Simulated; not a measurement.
# AlH3O3: molecular dynamics, part 2 of 2

The plan is to follow the molecule's vibrations and see whether its bonds hold. The start is relaxed first. Runs: 40 steps of 4 fs under a Nosé-Hoover thermostat at 300 K; 84 steps of 0.5 fs under a Nosé-Hoover thermostat at 3000 K.

RKS r2SCAN-D4/STO-3G. The steps go on from the part before.

### Step 6. Run 2

84 steps of 0.5 fs under a Nosé-Hoover thermostat at 3000 K, starting from the last frame of an earlier run, with new velocities.

input.yaml

```yaml
crystal:
  periodic: [false, false, false]
  atoms:
    - { symbol: Al, position_ang: [0.171219, -0.303905, -0.163772] }
    - { symbol: O, position_ang: [0.93466, 0.012264, 1.370463] }
    - { symbol: H, position_ang: [-17.234078, -1.023122, 6.248599] }
    - { symbol: O, position_ang: [1.851514, -0.122138, 0.266148] }
    - { symbol: H, position_ang: [0.457805, -1.525412, -8.376977] }
    - { symbol: O, position_ang: [-1.143798, -0.56848, -0.988313] }
    - { symbol: H, position_ang: [-6.964411, 0.106791, 3.26642] }
basis:
  gaussian: { orbitals: STO-3G }
hamiltonian:
  xc: r2scan
  dispersion: d4
md:
  timestep: 0.5
  n_steps: 84
  ensemble: nvt_nose_hoover
  temperature: 3000.0
  initial_velocities: maxwell_boltzmann
  seed: 967900
```

Launch:

```
$ dft run input.yaml --threads 1 --pin off --max-ram 2048MiB --backend cpu --events-out ev --progress --plain --runs-dir out
```

Log (excerpt; [...] marks lines left out):

```text
Warning: RAYON_NUM_THREADS=1 ignored (pool sized by the plan → 1); use --threads N
[...]
Functional definition: r2SCAN
[...]
367 factors; integrals over basis functions are off by at most 1.5e-5 eV
[...]
mean field -12600.75616818 eV, -463.0692480815 hartree, gradient 2.9e-10 eV, S^2 0.000000; 6 other end points of the search recorded, 0 dependent functions left out
[...]
reference -12600.75617983 eV, -463.0692485096 hartree; 20, 20 occupied and 7, 7 virtual orbitals, 367 factors
md step     0: t =     0.00 fs  T =  3000.0 K  F+E_penalty+E_count = -12600.77138908 eV  E_kin = 1.938900 eV  conserved = -12598.83248910 eV  (2532 SCF iters)
[...]
md step    10: t =     5.00 fs  T =  3080.0 K  F+E_penalty+E_count = -12600.82318741 eV  E_kin = 1.990577 eV  conserved = -12598.83247134 eV  (244 SCF iters)
[...]
md step    20: t =    10.00 fs  T =  2782.8 K  F+E_penalty+E_count = -12600.63107517 eV  E_kin = 1.798501 eV  conserved = -12598.83215865 eV  (383 SCF iters)
[...]
md step    30: t =    15.00 fs  T =  2715.6 K  F+E_penalty+E_count = -12600.58752491 eV  E_kin = 1.755101 eV  conserved = -12598.83231740 eV  (325 SCF iters)
[...]
md step    40: t =    20.00 fs  T =  2641.0 K  F+E_penalty+E_count = -12600.53821145 eV  E_kin = 1.706896 eV  conserved = -12598.83235184 eV  (240 SCF iters)
md step    41: t =    20.50 fs  T =  2622.7 K  F+E_penalty+E_count = -12600.52613097 eV  E_kin = 1.695034 eV  conserved = -12598.83229495 eV  (241 SCF iters)
```

### Step 7. The log goes on: dynamics from the last frame of an earlier run

Output, continued (excerpt; [...] marks lines left out):

```text
md step    42: t =    21.00 fs  T =  2605.8 K  F+E_penalty+E_count = -12600.51496727 eV  E_kin = 1.684104 eV  conserved = -12598.83223294 eV  (239 SCF iters)
[...]
md step    52: t =    26.00 fs  T =  2735.1 K  F+E_penalty+E_count = -12600.59639295 eV  E_kin = 1.767719 eV  conserved = -12598.83240344 eV  (671 SCF iters)
[...]
md step    62: t =    31.00 fs  T =  2768.9 K  F+E_penalty+E_count = -12600.61489409 eV  E_kin = 1.789549 eV  conserved = -12598.83247394 eV  (1478 SCF iters)
[...]
md step    72: t =    36.00 fs  T =  2640.2 K  F+E_penalty+E_count = -12600.52732588 eV  E_kin = 1.706380 eV  conserved = -12598.83204302 eV  (143 SCF iters)
[...]
md step    82: t =    41.00 fs  T =  2915.9 K  F+E_penalty+E_count = -12600.70103290 eV  E_kin = 1.884539 eV  conserved = -12598.83283394 eV  (222 SCF iters)
[...]
md step    83: t =    41.50 fs  T =  2904.2 K  F+E_penalty+E_count = -12600.69294583 eV  E_kin = 1.877009 eV  conserved = -12598.83284999 eV  (243 SCF iters)
[...]
md step    84: t =    42.00 fs  T =  2880.6 K  F+E_penalty+E_count = -12600.67706374 eV  E_kin = 1.861707 eV  conserved = -12598.83284341 eV  (1598 SCF iters)
Total energy: -12600.67707534 eV, -463.0663414730 hartree
Atom 0 at     0.087826    -0.281866     0.012957 Å, force    -0.356141    -0.773774    -1.969688 eV/Å
Atom 1 at     0.923728     0.093604     1.486357 Å, force     1.038308     0.299151     0.420940 eV/Å
Atom 2 at   -18.155179    -0.048815     6.162967 Å, force    -0.000027     0.000007     0.000075 eV/Å
Atom 3 at     1.824140     0.044288     0.304904 Å, force    -0.448422     0.181084     0.973363 eV/Å
Atom 4 at    -4.758051    -0.132575    -8.330740 Å, force     0.000094     0.000195     0.000194 eV/Å
Atom 5 at    -0.447623    -0.969715    -1.393673 Å, force    -0.235219     0.293209     0.575205 eV/Å
Atom 6 at    -9.036958    -0.414411     2.554517 Å, force     0.001407     0.000128    -0.000090 eV/Å
Dipole moment:     0.916238     0.131591     0.210596 e Å
```

It took 36 min on 1 thread of Arm Neoverse V1, shared host; peak memory 0.1 GiB.

### Step 8. What the atoms did

One step in 7; energies are changes from step 0:

```tsv
time (fs)	T (K)	potential energy change (meV/atom)	conserved energy change (meV/atom)
0.0	3000	0.0	0.00
3.5	3127	-11.7	-0.01
7.0	2962	3.5	0.02
10.5	2762	22.0	0.05
14.0	2710	26.8	0.03
17.5	2712	26.7	0.00
21.0	2606	36.6	0.04
24.5	2636	34.1	0.05
28.0	2843	15.2	-0.03
31.5	2735	25.5	0.02
35.0	2604	38.1	0.08
38.5	2821	18.5	0.00
42.0	2881	13.5	-0.05
```

time (fs), T (K) and a bar:
```
      0.0       3000 #######################
      2.0       3115 #############################
      3.5       3127 ##############################
      5.5       3055 ##########################
      7.5       2929 ###################
      9.0       2834 ##############
     11.0       2744 #########
     13.0       2710 #######
     14.5       2713 #######
     16.5       2720 ########
     18.5       2691 ######
     20.0       2641 ###
     22.0       2582 
     23.5       2593 #
     25.5       2700 ######
     27.5       2825 #############
     29.0       2852 ###############
     31.0       2769 ##########
     33.0       2641 ###
     34.5       2600 #
     36.5       2670 #####
     38.5       2821 #############
     40.0       2905 ##################
     42.0       2881 ################
```

### Step 9. Positions and forces

Positions (Å) and forces (eV/Å):

```xyz
7
time_fs=5.0 T=3080 dE=-0.0518
Al    0.167   -0.290   -0.135   -0.148   -0.027    0.217
O     0.939    0.033    1.451    1.403   -0.220   -1.979
H   -17.344   -0.907    6.238    0.000    0.000    0.000
O     1.882   -0.106    0.247   -1.026    0.278    1.949
H    -0.163   -1.360   -8.372    0.000    0.000    0.001
O    -1.110   -0.643   -1.093   -0.231   -0.031   -0.188
H    -7.212    0.045    3.182    0.001    0.000    0.000
7
time_fs=10.5 T=2762 dE=0.1539
Al    0.160   -0.275   -0.101   -0.957   -0.530   -0.654
O     0.967    0.052    1.508    1.261   -0.403   -3.192
H   -17.464   -0.780    6.227    0.000    0.000    0.000
O     1.900   -0.084    0.257   -1.955    0.261    2.295
H    -0.845   -1.178   -8.366    0.001    0.000    0.001
O    -1.076   -0.725   -1.211    1.649    0.672    1.550
H    -7.484   -0.024    3.089    0.001    0.000    0.000
7
time_fs=16.0 T=2720 dE=0.1811
Al    0.143   -0.266   -0.074   -1.291   -0.962   -1.519
O     1.016    0.065    1.511   -0.187   -0.235   -1.561
H   -17.584   -0.652    6.216    0.000    0.000    0.000
O     1.885   -0.057    0.306   -0.782    0.059    0.538
H    -1.528   -0.996   -8.360    0.001    0.000    0.000
O    -1.014   -0.794   -1.301    2.258    1.137    2.541
H    -7.756   -0.092    2.996    0.002    0.000    0.000
7
time_fs=21.0 T=2606 dE=0.2564
Al    0.116   -0.267   -0.064   -0.979   -1.052   -1.673
O     1.057    0.072    1.491   -2.611    0.072    1.805
H   -17.694   -0.537    6.206    0.000    0.000    0.000
O     1.860   -0.031    0.357    1.593   -0.253   -2.794
H    -2.148   -0.830   -8.354    0.001    0.000    0.000
O    -0.922   -0.840   -1.345    1.993    1.232    2.662
H    -8.003   -0.154    2.911    0.002    0.000    0.000
7
time_fs=26.0 T=2735 dE=0.1750
Al    0.081   -0.276   -0.067    0.781   -0.396   -0.112
O     1.061    0.081    1.494   -2.998    0.017    1.929
H   -17.804   -0.421    6.196    0.000    0.000    0.000
O     1.856   -0.010    0.371    1.479   -0.298   -3.186
H    -2.768   -0.665   -8.349    0.000    0.000    0.000
O    -0.803   -0.869   -1.350    0.736    0.676    1.368
H    -8.249   -0.216    2.826    0.002    0.000    0.000
7
time_fs=31.5 T=2735 dE=0.1786
Al    0.053   -0.289   -0.069    3.391    1.210    3.321
O     1.018    0.090    1.522   -0.567   -0.311   -1.847
H   -17.924   -0.293    6.184    0.000    0.000    0.000
O     1.872    0.010    0.338   -1.487   -0.076    0.365
H    -3.452   -0.482   -8.343    0.000    0.000    0.000
O    -0.660   -0.890   -1.335   -1.339   -0.824   -1.840
H    -8.520   -0.284    2.733    0.002    0.000    0.000
7
time_fs=37.0 T=2705 dE=0.2031
Al    0.058   -0.290   -0.039    2.882    1.198    2.915
O     0.963    0.093    1.523    0.762   -0.245   -2.607
H   -18.045   -0.165    6.173    0.000    0.000    0.000
O     1.864    0.028    0.307   -2.285    0.036    1.817
H    -4.136   -0.299   -8.336    0.000    0.000    0.000
O    -0.538   -0.924   -1.350   -1.361   -0.989   -2.125
H    -8.791   -0.352    2.640    0.001    0.000    0.000
7
time_fs=42.0 T=2881 dE=0.0943
Al    0.088   -0.282    0.013   -0.356   -0.774   -1.970
O     0.924    0.094    1.486    1.038    0.299    0.421
H   -18.155   -0.049    6.163    0.000    0.000    0.000
O     1.824    0.044    0.305   -0.448    0.181    0.973
H    -4.758   -0.133   -8.331    0.000    0.000    0.000
O    -0.448   -0.970   -1.394   -0.235    0.293    0.575
H    -9.037   -0.414    2.554    0.001    0.000    0.000
```

On run 2: This run starts from the wreck of the unstable one, so it says nothing of the intended system. Against a set 3000 K the second half averages 2732 K with a spread of 112 K. The conserved energy strays from its start by at most 0.08 meV/atom, under 0.1 % of the mean kinetic energy, which is good for a step of 0.5 fs. No bond forms or breaks.

### Step 10. Summary of results

What follows sums up all 2 parts.

```
                                     quantity                                      value
                      relaxation of the start                   11 moves, 0.834 eV lower
                                run 1: length                           40 steps of 4 fs
      run 1: temperature, first and last step                              300 and 228 K
              run 1: temperature, second half              mean 411 K, from 121 to 934 K
         run 1: potential energy, second half  +2886 meV/atom from this run's first step
run 1: largest change of the conserved energy                          25866.74 meV/atom
                run 1: bonds formed or broken                                          4
                                run 2: length                         84 steps of 0.5 fs
      run 2: temperature, first and last step                            3000 and 2881 K
              run 2: temperature, second half           mean 2732 K, from 2579 to 2916 K
         run 2: potential energy, second half    +26 meV/atom from this run's first step
run 2: largest change of the conserved energy                              0.08 meV/atom
                run 2: bonds formed or broken                                          0
```

Mean temperatures of the second halves: none that means anything (unstable run), 2732 K. Bonds changed in run 1 (an artefact of the unstable or too long step). Averages from a run of 42 fs with 7 atoms are rough. The nuclei move classically, without zero-point motion, which matters most for hydrogen. In so small a basis the energies are only a sketch.
